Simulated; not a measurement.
# BrH2OSn: atomisation energy, by script

How much energy holds BrH2OSn together? A script is to give an atomisation energy; the system is BrH2OSn. SMILES: [OH][SnH][Br].

Program: an electronic-structure code, driven from Python. Level of theory: B3LYP+D3(BJ)/x2c-TZVPPall. These are calculated values, not measurements.

## (1) Starting point

Bond lengths: O1–Sn2 1.926 Å, Sn2–Br3 2.500 Å, O1–H4 0.935 Å, Sn2–H5 1.744 Å. Angles: O1–Sn2–Br3 107.7°, O1–Sn2–H5 110.6°, Br3–Sn2–H5 110.2°, Sn2–O1–H4 104.9°.

The script holds or builds the structure itself.

## (2) The code

File brh2osn_tae.py:

```python
'''Atomisation energy of BrH2OSn at the given geometry.'''

from collections import Counter

import dft as az
from ase import Atoms


def energy(molecule, charge=0, unpaired=0):
    calc = molecule.calculation().basis(gaussian='x2c-TZVPPall').functional('b3lyp', dispersion='d3bj')
    if charge:
        calc = calc.charge(charge)
    if unpaired:
        calc = calc.spin('collinear', total=unpaired)
    return calc.run().report['free_energy_ev']

atoms = Atoms(['O', 'Sn', 'Br', 'H', 'H'], positions=[
    (-1.3718, 0.3378, -0.2707),
    (0.5438, 0.187, -0.4084),
    (1.2589, -1.7452, 1.0074),
    (-1.6975, -0.5057, -0.5069),
    (1.3165, 1.6525, 0.1372),
])
brh2osn = az.Crystal.molecule_from_ase(atoms)

# unpaired electrons of the ground-state atoms
unpaired = {'O': 2, 'Sn': 2, 'Br': 1, 'H': 1}
counts = Counter(site.symbol for site in brh2osn.cartesian_sites)
atom_energy = {s: energy(az.Crystal.molecule().atom(s, (0, 0, 0)), 0, unpaired[s]) for s in counts}
whole = energy(brh2osn, 0, 1)
for s, e in atom_energy.items():
    print(f'{s:2s} x{counts[s]}  {e:14.5f} eV')
print(f'BrH2OSn: {whole:.5f} eV')
split = sum(counts[s] * e for s, e in atom_energy.items()) - whole
print(f'atomisation energy (no zero-point term): {96.485332 * split:.1f} kJ/mol, {split / sum(counts.values()):.3f} eV an atom')
```

## (3) The run

On the command line:

```
$ python brh2osn_tae.py
```

The program printed:

```text
O  x1     -2044.92555 eV
Sn x1   -168075.83350 eV
Br x1    -70920.13932 eV
H  x2       -13.66452 eV
BrH2OSn: -241081.62390 eV
atomisation energy (no zero-point term): 1292.6 kJ/mol, 2.679 eV an atom
```

It took 19 s on 1 thread of Arm Neoverse V2, shared host; peak memory 0.67 GiB.

Lines on the test bed's own set-up are left out of the output.

## (4) The runs side by side

From the records of these 5 runs:

```
run   system  unpaired or total moment   energy (eV)  <S²>  SCF cycles  CPU time (s)
  1        O                         2    -2044.9255  2.00          12          0.16
  2       Sn                         2  -168075.8335  2.00          23             2
  3       Br                         1   -70920.1393  0.75          13          0.64
  4        H                         1      -13.6645  0.75           8          0.05
  5  BrH2OSn                         1  -241081.6239  0.75          21            16
```

Totals carry meaning only in balanced differences at one level of theory.

## (5) Outcome

| quantity | value |
| --- | --- |
| atomisation energy, no zero point | 1292.6 kJ/mol |
| runs compared | 5 |

In words: Zero-point motion and spin-orbit terms of the atoms are left out, and both would lower it. 1292.6 kJ/mol from the electronic energies, without the zero-point term. What to keep in mind:
- The geometry is a force-field or estimated start, not a minimum of this method, and the basis set is short of its limit. All parts are taken at fixed geometry, without zero-point energy.
- The species is open-shell (spin multiplicity 2).
- b3lyp holds the VWN-RPA fit, as in Gaussian; the form of ORCA and Turbomole is b3lyp5.
- The spin-orbit lowering of heavy atoms is left out.
